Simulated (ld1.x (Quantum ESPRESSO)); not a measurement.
# Pseudopotential generation for Te: TM, LDA (PZ)

Aim: build the potential from the settings below, then test how well it stands in for the atom: other configurations, scattering, ghost states and the plane-wave cutoff that it needs.

Method: ld1.x (Quantum ESPRESSO) 7.5, LDA (PZ), non-relativistic.

## 1. The atom and the settings

Typed settings, in words:

```
element                 : tellurium (Te, Z = 52)
type                    : norm-conserving Troullier–Martins (Kleinman–Bylander form)
frozen core             : [Kr]
valence charge          : 16
reference configuration : 4d10 5s2 5p4
partial waves           : 5s (bound): rc 1.50 bohr; 5p (bound): rc 2.15 bohr; 4d (bound): rc 1.30 bohr
local potential         : all-electron potential smoothed inside 1.80 bohr (lloc = -1)
core correction         : Bessel-smoothed model core, default radius (core density twice the valence density)
```

The outer shells as boxes (Hund's rule for the drawing; the calculation is spin-unpolarised):

```
[Kr] core
4d [↑↓][↑↓][↑↓][↑↓][↑↓]
5s [↑↓]
5p [↑↓][↑ ][↑ ]
```

An earlier all-electron run gives the scale for the radii.

All-electron outer shells of the reference configuration (LDA (PZ), non-relativistic, ld1.x):

```json
{"shell": "4s", "level (eV)": "-151.64", "outermost node (bohr)": "0.40", "outermost maximum (bohr)": "0.73"}
{"shell": "4p", "level (eV)": "-111.56", "outermost node (bohr)": "0.39", "outermost maximum (bohr)": "0.75"}
{"shell": "4d", "level (eV)": "-43.76", "outermost node (bohr)": "0.36", "outermost maximum (bohr)": "0.81"}
{"shell": "5s", "level (eV)": "-14.18", "outermost node (bohr)": "0.95", "outermost maximum (bohr)": "1.87"}
{"shell": "5p", "level (eV)": "-6.17", "outermost node (bohr)": "1.01", "outermost maximum (bohr)": "2.17"}
```

## 2. Generation

The input, Te.in:

```
 &input
   title='Te', zed=52., rel=0, dft='PZ', iswitch=3,
   config='[Kr] 4d10 5s2 5p4',
   nld=3, rlderiv=2.35, eminld=-5.0, emaxld=5.0, deld=0.02
 /
 &inputp
   pseudotype=2, tm=.true., lloc=-1, rcloc=1.80,
   nlcc=.true., new_core_ps=.true.,
   file_pseudopw='Te.UPF', file_wfcaegen='ae.wfc', file_wfcncgen='nc.wfc', file_beta='beta', file_chi='chi'
 /
3
5S  1  0   2.00   0.00  1.50  1.50  0.0
5P  2  1   4.00   0.00  2.15  2.15  0.0
4D  3  2  10.00   0.00  1.30  1.30  0.0
 &test
   configts(1)='4d10 5s2 5p4'
 /
```

Started as:

```sh
$ ld1.x < Te.in > Te.out
```

What the program wrote to Te.out (without the banner and most projector matrices):

```text
     Program LD1 v.7.5
     --------------------------- All-electron run ----------------------------

     Te

     atomic number is 52.00
     dft =PZ   lsd =0 sic =0 latt =0  beta=0.20 tr2=1.0E-14
     Exchange-correlation= PZ
                           (   1   1   0   0   0   0   0)
     mesh =1245 r(mesh) =  99.36066 a.u. xmin = -7.00 dx = 0.01250
     1 Ry =  13.60569312 eV

     n l     nl                  e(Ry)          e(Ha)          e(eV)
     1 0     1S 1( 2.00)     -2231.6655     -1115.8328    -30363.3560
     2 0     2S 1( 2.00)      -334.0446      -167.0223     -4544.9081
     2 1     2P 1( 6.00)      -313.6183      -156.8092     -4266.9944
     3 0     3S 1( 2.00)       -66.2752       -33.1376      -901.7203
     3 1     3P 1( 6.00)       -57.7217       -28.8608      -785.3431
     4 0     4S 1( 2.00)       -11.1450        -5.5725      -151.6355
     4 1     4P 1( 6.00)        -8.1995        -4.0997      -111.5593
     3 2     3D 1(10.00)       -41.7760       -20.8880      -568.3910
     4 2     4D 1(10.00)        -3.2160        -1.6080       -43.7561
     5 0     5S 1( 2.00)        -1.0422        -0.5211       -14.1792
     5 1     5P 1( 4.00)        -0.4536        -0.2268        -6.1716

     final scf error:  2.4E-15 reached in  41 iterations

     Etot =  -13217.220355 Ry,   -6608.610177 Ha, -179829.444086 eV

     Ekin =   13210.094402 Ry,    6605.047201 Ha,  179732.490563 eV
     Encl =  -31404.108395 Ry,  -15702.054197 Ha, -427274.661623 eV
     Eh   =    5307.897539 Ry,    2653.948770 Ha,   72217.625046 eV
     Exc  =    -331.103901 Ry,    -165.551951 Ha,   -4504.898071 eV

     normalization and overlap integrals

     s(1S/1S) =  1.000000  <r> =   0.0293  <r2> =    0.0011  r(max) =   0.0195
     s(2S/2S) =  1.000000  <r> =   0.1261  <r2> =    0.0187  r(max) =   0.1066
     s(2P/2P) =  1.000000  <r> =   0.1074  <r2> =    0.0140  r(max) =   0.0841
     s(3S/3S) =  1.000000  <r> =   0.3363  <r2> =    0.1291  r(max) =   0.3046
     s(3P/3P) =  1.000000  <r> =   0.3267  <r2> =    0.1236  r(max) =   0.2934
     s(4S/4S) =  1.000000  <r> =   0.7951  <r2> =    0.7146  r(max) =   0.7307
     s(4P/4P) =  1.000000  <r> =   0.8342  <r2> =    0.7939  r(max) =   0.7492
     s(3D/3D) =  1.000000  <r> =   0.2972  <r2> =    0.1045  r(max) =   0.2372
     s(4D/4D) =  1.000000  <r> =   0.9654  <r2> =    1.0953  r(max) =   0.8076
     s(5S/5S) =  1.000000  <r> =   2.1637  <r2> =    5.3212  r(max) =   1.8659
     s(5P/5P) =  1.000000  <r> =   2.6794  <r2> =    8.3195  r(max) =   2.1679

     ------------------------ End of All-electron run ------------------------

     --------------------- Generating NC pseudopotential ---------------------

      Generating local potential from pseudized AE potential:
      Matching radius rcloc =   1.8000

      Local pseudo, rcloc= 1.820 Estimated cut-off energy=     7.53 Ry

      Computing core charge for nlcc:

       r > 0.58 : true rho core
      Core charge pseudized with two Bessel functions
      Integrated core pseudo-charge :  16.80

      Wfc   5S  rcut= 1.490  Using Troullier-Martins method

      Wfc   5P  rcut= 2.168  Using Troullier-Martins method

      Wfc   4D  rcut= 1.315  Using Troullier-Martins method

     ------------------- End of pseudopotential generation -------------------

     [... the all-electron block is printed once more ...]


     Computing logarithmic derivative in   2.35144
     Computing logarithmic derivative in   2.35144
     Computing the partial wave expansion
     R is outside the sphere for l=    0 j= 0.00
     R is outside the sphere for l=    1 j= 0.00
     R is outside the sphere for l=    2 j= 0.00

     ---------------------- Testing the pseudopotential ----------------------

     Te

     atomic number is 52.00   valence charge is 16.00
     dft =PZ   lsd =0 sic =0 latt =0  beta=0.20 tr2=1.0E-14
     mesh =1245 r(mesh) =  99.36066 xmin = -7.00 dx = 0.01250

     n l     nl             e AE (Ry)        e PS (Ry)    De AE-PS (Ry)
     3 2     4D   1(10.00)       -3.21602       -3.21602        0.00000
     1 0     5S   1( 2.00)       -1.04215       -1.04215       -0.00000
     2 1     5P   1( 4.00)       -0.45361       -0.45361        0.00000

     eps = 8.1E-15  iter =  9

     Etot =  -13217.220355 Ry,   -6608.610177 Ha, -179829.444086 eV
     Etotps =  -242.174655 Ry,    -121.087327 Ha,   -3294.954035 eV

     Ekin =     129.861499 Ry,      64.930749 Ha,    1766.855703 eV
     Encl =    -387.410413 Ry,    -193.705206 Ha,   -5270.987187 eV
     Ehrt =     159.640055 Ry,      79.820027 Ha,    2172.013598 eV
     Ecxc =     -78.161626 Ry,     -39.080813 Ha,   -1063.443092 eV
     (Ecc =     -49.920627 Ry,     -24.960313 Ha,    -679.204725 eV)
     Epseu=     -66.104170 Ry,     -33.052085 Ha,    -899.393058 eV

     ---------------------- End of pseudopotential test ----------------------
```

It took 1.9 s on 1 thread, shared host. This counts the later configuration tests of the new file too.

Partial waves on a coarse radial grid (AE all-electron, PS pseudo):

```tsv
r (bohr)	5p AE	5p PS	4d AE	4d PS
0.108	-0.0548	0.0024	-0.3943	0.0139
0.215	0.1943	0.0094	-0.5845	0.1004
0.322	0.1137	0.0213	-0.2087	0.2902
0.430	-0.1025	0.0385	0.3204	0.5567
0.538	-0.2633	0.0613	0.7446	0.8251
0.645	-0.3160	0.0897	0.9969	1.0214
0.752	-0.2779	0.1243	1.1024	1.1147
0.860	-0.1814	0.1659	1.1051	1.1137
0.968	-0.0565	0.2140	1.0445	1.0489
1.075	0.0742	0.2676	0.9521	0.9533
1.182	0.1991	0.3259	0.8466	0.8467
1.290	0.3123	0.3875	0.7389	0.7389
1.398	0.4094	0.4492	0.6368	0.6368
1.505	0.4888	0.5072	0.5444	0.5444
1.612	0.5522	0.5593	0.4623	0.4623
1.720	0.6011	0.6032	0.3898	0.3898
1.828	0.6366	0.6370	0.3273	0.3273
1.935	0.6604	0.6604	0.2743	0.2743
2.042	0.6742	0.6742	0.2293	0.2293
2.150	0.6799	0.6799	0.1910	0.1910
2.258	0.6785	0.6785	0.1587	0.1587
2.365	0.6716	0.6716	0.1320	0.1320
2.472	0.6601	0.6601	0.1096	0.1096
2.580	0.6449	0.6449	0.0908	0.0908
2.688	0.6269	0.6269	0.0751	0.0751
2.795	0.6069	0.6069	0.0622	0.0622
```

## 3. Configuration tests

The input, Te.test.in:

```
 &input
   title='Te', zed=52., rel=0, dft='PZ', iswitch=2,
   config='[Kr] 4d10 5s2 5p4'
 /
 &test
   file_pseudo='Te.UPF', nconf=10,
   configts(1)='4d10 5s2 5p4',
   configts(2)='4d10 5s2 5p3',
   configts(3)='4d10 5s2 5p2',
   configts(4)='4d10 5s2 5p1',
   configts(5)='4d10 5s2 5p0',
   configts(6)='4d9 5s2 5p4',
   configts(7)='4d10 5s2 5p4.3',
   configts(8)='4d10 5s1 5p4',
   configts(9)='4d10 5s2 5p4', lsdts(9)=1,
   configts(10)='4d10 5s2 5p3', lsdts(10)=1
 /
```

Started as:

```sh
$ ld1.x < Te.test.in > Te.test.out
```

Te.test.out, the pseudopotential blocks:

```text
     ---------------------- Testing the pseudopotential ----------------------

     Te

     atomic number is 52.00   valence charge is 16.00
     dft =PZ   lsd =0 sic =0 latt =0  beta=0.20 tr2=1.0E-14
     mesh =1245 r(mesh) =  99.36066 xmin = -7.00 dx = 0.01250

     n l     nl             e AE (Ry)        e PS (Ry)    De AE-PS (Ry)
     3 2     4D   1(10.00)       -3.21602       -3.21602        0.00000
     1 0     5S   1( 2.00)       -1.04215       -1.04215       -0.00000
     2 1     5P   1( 4.00)       -0.45361       -0.45361        0.00000

     eps = 5.7E-15  iter =  8

     Etot =  -13217.220355 Ry,   -6608.610177 Ha, -179829.444085 eV
     Etotps =  -242.174654 Ry,    -121.087327 Ha,   -3294.954026 eV

     Ekin =     129.861499 Ry,      64.930749 Ha,    1766.855701 eV
     Encl =    -387.410413 Ry,    -193.705206 Ha,   -5270.987192 eV
     Ehrt =     159.640055 Ry,      79.820028 Ha,    2172.013602 eV
     Ecxc =     -78.161626 Ry,     -39.080813 Ha,   -1063.443092 eV
     (Ecc =     -49.920627 Ry,     -24.960313 Ha,    -679.204725 eV)
     Epseu=     -66.104170 Ry,     -33.052085 Ha,    -899.393045 eV

     ---------------------- End of pseudopotential test ----------------------

     ---------------------- Testing the pseudopotential ----------------------

     Te

     [...]
     n l     nl             e AE (Ry)        e PS (Ry)    De AE-PS (Ry)
     3 2     4D   1(10.00)       -3.87669       -3.88441        0.00772  !
     1 0     5S   1( 2.00)       -1.64802       -1.64927        0.00125
     2 1     5P   1( 3.00)       -1.02157       -1.02243        0.00086

     eps = 8.6E-16  iter = 12

     Etot =  -13216.489080 Ry,   -6608.244540 Ha, -179819.494584 eV
     Etotps =  -241.443015 Ry,    -120.721507 Ha,   -3284.999563 eV
     dEtot_ae =       0.731275 Ry
     dEtot_ps =       0.731639 Ry,   Delta E=      -0.000365 Ry

     [...]
     ---------------------- End of pseudopotential test ----------------------

     ---------------------- Testing the pseudopotential ----------------------

     Te

     [...]
     n l     nl             e AE (Ry)        e PS (Ry)    De AE-PS (Ry)
     3 2     4D   1(10.00)       -4.63024       -4.64307        0.01283  !
     1 0     5S   1( 2.00)       -2.32139       -2.32330        0.00191
     2 1     5P   1( 2.00)       -1.65499       -1.65786        0.00286

     eps = 1.1E-15  iter = 12

     Etot =  -13215.155539 Ry,   -6607.577769 Ha, -179801.350835 eV
     Etotps =  -240.107736 Ry,    -120.053868 Ha,   -3266.832167 eV
     dEtot_ae =       2.064816 Ry
     dEtot_ps =       2.066918 Ry,   Delta E=      -0.002103 Ry

     [...]
     ---------------------- End of pseudopotential test ----------------------

     ---------------------- Testing the pseudopotential ----------------------

     Te

     [...]
     n l     nl             e AE (Ry)        e PS (Ry)    De AE-PS (Ry)
     3 2     4D   1(10.00)       -5.45957       -5.47681        0.01724  !
     1 0     5S   1( 2.00)       -3.04646       -3.04876        0.00230
     2 1     5P   1( 1.00)       -2.33892       -2.34603        0.00711  !

     eps = 6.2E-16  iter = 12

     Etot =  -13213.162289 Ry,   -6606.581145 Ha, -179774.231291 eV
     Etotps =  -238.109774 Ry,    -119.054887 Ha,   -3239.648516 eV
     dEtot_ae =       4.058066 Ry
     dEtot_ps =       4.064880 Ry,   Delta E=      -0.006814 Ry

     [...]
     ---------------------- End of pseudopotential test ----------------------

     ---------------------- Testing the pseudopotential ----------------------

     Te

     [...]
     n l     nl             e AE (Ry)        e PS (Ry)    De AE-PS (Ry)
     3 2     4D   1(10.00)       -6.35406       -6.37972        0.02565  !
     1 0     5S   1( 2.00)       -3.81160       -3.81570        0.00410
     2 1     5P   1( 0.00)       -3.06131       -3.07793        0.01661  !

     eps = 6.6E-15  iter = 10

     Etot =  -13210.464835 Ry,   -6605.232418 Ha, -179737.530558 eV
     Etotps =  -235.401118 Ry,    -117.700559 Ha,   -3202.795370 eV
     dEtot_ae =       6.755520 Ry
     dEtot_ps =       6.773536 Ry,   Delta E=      -0.018017 Ry

     [...]
     ---------------------- End of pseudopotential test ----------------------

     ---------------------- Testing the pseudopotential ----------------------

     Te

     [...]
     n l     nl             e AE (Ry)        e PS (Ry)    De AE-PS (Ry)
     3 2     4D   1( 9.00)       -4.37337       -4.45270        0.07933  !
     1 0     5S   1( 2.00)       -1.79754       -1.78455       -0.01300  !
     2 1     5P   1( 4.00)       -1.12626       -1.12346       -0.00280

     eps = 4.4E-15  iter = 18

     Etot =  -13213.438168 Ry,   -6606.719084 Ha, -179777.984809 eV
     Etotps =  -238.340619 Ry,    -119.170309 Ha,   -3242.789320 eV
     dEtot_ae =       3.782187 Ry
     dEtot_ps =       3.834035 Ry,   Delta E=      -0.051848 Ry

     [...]
     ---------------------- End of pseudopotential test ----------------------

     ---------------------- Testing the pseudopotential ----------------------

     Te

     [...]
     n l     nl             e AE (Ry)        e PS (Ry)    De AE-PS (Ry)
     3 2     4D   1(10.00)       -3.04026       -3.03762       -0.00264
     1 0     5S   1( 2.00)       -0.87751       -0.87711       -0.00040
     2 1     5P   1( 4.30)       -0.29957       -0.29949       -0.00008

     eps = 5.2E-15  iter = 11

     Etot =  -13217.333110 Ry,   -6608.666555 Ha, -179830.978198 eV
     Etotps =  -242.287394 Ry,    -121.143697 Ha,   -3296.487933 eV
     dEtot_ae =      -0.112755 Ry
     dEtot_ps =      -0.112740 Ry,   Delta E=      -0.000015 Ry

     [...]
     ---------------------- End of pseudopotential test ----------------------

     ---------------------- Testing the pseudopotential ----------------------

     Te

     [...]
     n l     nl             e AE (Ry)        e PS (Ry)    De AE-PS (Ry)
     3 2     4D   1(10.00)       -3.96070       -3.97097        0.01027  !
     1 0     5S   1( 1.00)       -1.69552       -1.69495       -0.00057
     2 1     5P   1( 4.00)       -1.05975       -1.05952       -0.00023

     eps = 6.0E-15  iter = 10

     Etot =  -13215.857940 Ry,   -6607.928970 Ha, -179810.907492 eV
     Etotps =  -240.811754 Ry,    -120.405877 Ha,   -3276.410822 eV
     dEtot_ae =       1.362415 Ry
     dEtot_ps =       1.362900 Ry,   Delta E=      -0.000486 Ry

     [...]
     ---------------------- End of pseudopotential test ----------------------

     ---------------------- Testing the pseudopotential ----------------------

     Te

     [...]
     n l     nl             e AE (Ry)        e PS (Ry)    De AE-PS (Ry)
     3 2     4D   1( 5.00)       -3.21758       -3.21660       -0.00098
     1 0     5S   1( 1.00)       -1.07223       -1.07200       -0.00023
     2 1     5P   1( 3.00)       -0.48280       -0.48291        0.00011
     3 2     4D   2( 5.00)       -3.20281       -3.20171       -0.00110
     1 0     5S   2( 1.00)       -0.99873       -0.99837       -0.00036
     2 1     5P   2( 1.00)       -0.41219       -0.41201       -0.00018

     eps = 4.1E-15  iter = 15

     Etot =  -13217.255372 Ry,   -6608.627686 Ha, -179829.920520 eV
     Etotps =  -242.209823 Ry,    -121.104911 Ha,   -3295.432519 eV
     dEtot_ae =      -0.035017 Ry
     dEtot_ps =      -0.035169 Ry,   Delta E=       0.000151 Ry

     [...]
     ---------------------- End of pseudopotential test ----------------------

     ---------------------- Testing the pseudopotential ----------------------

     Te

     [...]
     n l     nl             e AE (Ry)        e PS (Ry)    De AE-PS (Ry)
     3 2     4D   1( 5.00)       -3.87713       -3.88511        0.00798  !
     1 0     5S   1( 1.00)       -1.69656       -1.69852        0.00195
     2 1     5P   1( 3.00)       -1.07011       -1.07134        0.00123
     3 2     4D   2( 5.00)       -3.85144       -3.85913        0.00769  !
     1 0     5S   2( 1.00)       -1.56490       -1.56524        0.00033
     2 1     5P   2( 0.00)       -0.93821       -0.93934        0.00113

     eps = 8.3E-15  iter = 13

     Etot =  -13216.584421 Ry,   -6608.292210 Ha, -179820.791761 eV
     Etotps =  -241.538583 Ry,    -120.769291 Ha,   -3286.299837 eV
     dEtot_ae =       0.635934 Ry
     dEtot_ps =       0.636071 Ry,   Delta E=      -0.000137 Ry

     [...]
     ---------------------- End of pseudopotential test ----------------------
```

Excitation and ionisation energies from 4d10 5s2 5p4, with the error of the potential. Spin-polarised rows fill open shells by Hund's rule and count from the unpolarised reference. The frozen-core shift comes from a second all-electron run, not shown, with the core orbitals held at their reference shape; it is that run's ΔE less the relaxed one.

```tsv
valence configuration	charge	ΔE all-electron (eV)	error AE − PS (meV)	frozen-core shift (meV)
4d10 5s2 5p3	+1	9.950	-5.0	+0.2
4d10 5s2 5p2	+2	28.093	-29	+1.4
4d10 5s2 5p1	+3	55.213	-93	+5.6
4d10 5s2 5p0	+4	91.914	-245	+17
4d9 5s2 5p4	+1	51.459	-705	+182
4d10 5s2 5p4.3	-0.3	-1.534	-0.2	0.0
4d10 5s1 5p4	+1	18.537	-6.6	+0.9
4d10 5s2 5p4 (spin-polarised)	0	-0.476	+2.1	+0.3
4d10 5s2 5p3 (spin-polarised)	+1	8.652	-1.9	+1.2
```

## 4. Logarithmic derivatives

Taken from the files of the generation run. The phase is arctan(r·u′/u) with u = r·R, unwrapped, with energies in Ry. A pole is an energy at which the radial function vanishes at the test radius. The pseudo phase is shifted by a multiple of π to meet the all-electron one at the reference energy. Levels narrower than the energy grid can be missing from the poles. The last column is the largest difference on the grid between −1 and +1 Ry.

| channel | radius (bohr) | reference (Ry) | poles AE | poles PS | window around the reference with phases within 0.05 rad (Ry) | largest difference near zero (rad) |
| --- | --- | --- | --- | --- | --- | --- |
| s | 2.35 | -1.04 | 0.85 | -1.42, 1.03 | -1.3 to 3.3 | 0.018 |
| p | 2.35 | -0.45 | 2.14 | 1.69, 4.53 | below 1.7 | 0.023 |
| d | 2.35 | -3.22 | -3.15, 4.63 | -3.15 | below 0.5 | 0.130 |

Phases (rad) along the scan:

```tsv
E (Ry)	d AE	d PS	s AE	s PS
-5.00	1.368	1.368	1.334	4.473
-4.48	1.350	1.350	1.311	4.449
-3.96	1.320	1.320	1.280	4.417
-3.44	1.172	1.173	1.236	4.369
-2.92	-1.726	-1.726	1.166	4.294
-2.40	-1.798	-1.797	1.035	4.150
-1.88	-1.839	-1.837	0.721	3.790
-1.36	-1.883	-1.880	-0.190	0.010
-0.84	-1.941	-1.936	-1.055	-1.051
-0.32	-2.031	-2.019	-1.352	-1.339
0.20	-2.190	-2.163	-1.481	-1.466
0.72	-2.533	-2.456	-1.556	-1.539
1.24	-3.286	-3.105	-1.609	-1.590
1.76	-4.016	-3.879	-1.653	-1.630
2.28	-4.345	-4.270	-1.693	-1.665
2.80	-4.500	-4.451	-1.737	-1.701
3.32	-4.589	-4.552	-1.788	-1.739
3.84	-4.648	-4.616	-1.857	-1.786
4.36	-4.693	-4.663	-1.964	-1.848
4.88	-4.729	-4.699	-2.163	-1.942
```

## 5. Plane-wave convergence, by spherical Bessel functions

A separate test, outside the generator: the pseudo-atom's Hamiltonian at the reference potential is diagonalised in spherical Bessel functions j_l(qr) that vanish at 20 bohr, with q² up to the cutoff.

All-electron valence levels (Ry): 5s -1.0421, 5p -0.4536, 4d -3.2160. The lowest levels of each channel (Ry) by cutoff; the last column sums, over occupied levels, occupation times the distance from the level at 400 Ry. A positive value at high cutoff is not a bound level.

```tsv
cutoff (Ry)	s #1	s #2	p #1	d #1	f #1	Σ f·Δε (mRy)
8	-0.9795	-0.0242	-0.4418	-0.1222	0.1139	31111.1
15	-1.0551	-0.0295	-0.4525	-0.5360	0.1139	26831.0
21	-1.0952	-0.6342	-0.4532	-1.0686	0.1139	21581.7
35	-1.4036	-1.0347	-0.4536	-2.1232	0.1139	10943.1
50	-1.4249	-1.0374	-0.4536	-2.8918	0.1139	3251.3
60	-1.4291	-1.0398	-0.4536	-3.0760	0.1139	1405.1
90	-1.4319	-1.0410	-0.4536	-3.2112	0.1139	50.6
110	-1.4338	-1.0417	-0.4536	-3.2156	0.1139	5.3
120	-1.4340	-1.0417	-0.4536	-3.2157	0.1139	3.8
160	-1.4348	-1.0420	-0.4536	-3.2159	0.1139	1.6
180	-1.4350	-1.0421	-0.4536	-3.2160	0.1139	0.6
230	-1.4351	-1.0421	-0.4536	-3.2160	0.1139	0.1
400	-1.4352	-1.0421	-0.4536	-3.2160	0.1139	0.0
```

The sum stays within 10 mRy from 110 Ry and within 1 mRy from 180 Ry. The sum leaves out empty levels, which can need more. Ghost test: ghost state, bound below the all-electron valence or empty levels of the same l: s at -19.5 eV.

## 6. What came out

| quantity | value |
| --- | --- |
| cutoffs for 10 and 1 mRy, occupied levels | 110 Ry and 180 Ry |
| bound ghosts | s at -19.53 eV |
| largest test error (AE − PS), unpolarised tests | -705 meV, for 4d9 5s2 5p4 |
| largest phase difference near zero energy, channels read | 0.130 rad |

**Reading.** It has a bound ghost (s), a state that the atom doesn't have, and that rules the file out. The worst unpolarised test, 4d9 5s2 5p4, is off by 705 meV on 51.5 eV; by total energies transferability rates as poor. That test lies far up in energy; among those under 40 eV, nearer to bonding, the largest error is 29 meV. The potential is hard: the looser tolerance needs 110 Ry. Near zero energy the largest phase difference among the channels read is 0.13 rad, in the d channel. The pseudo curves have a pole with no partner nearby in the atom's: s at -1.42 Ry. All of this concerns the isolated atom, not yet a solid.
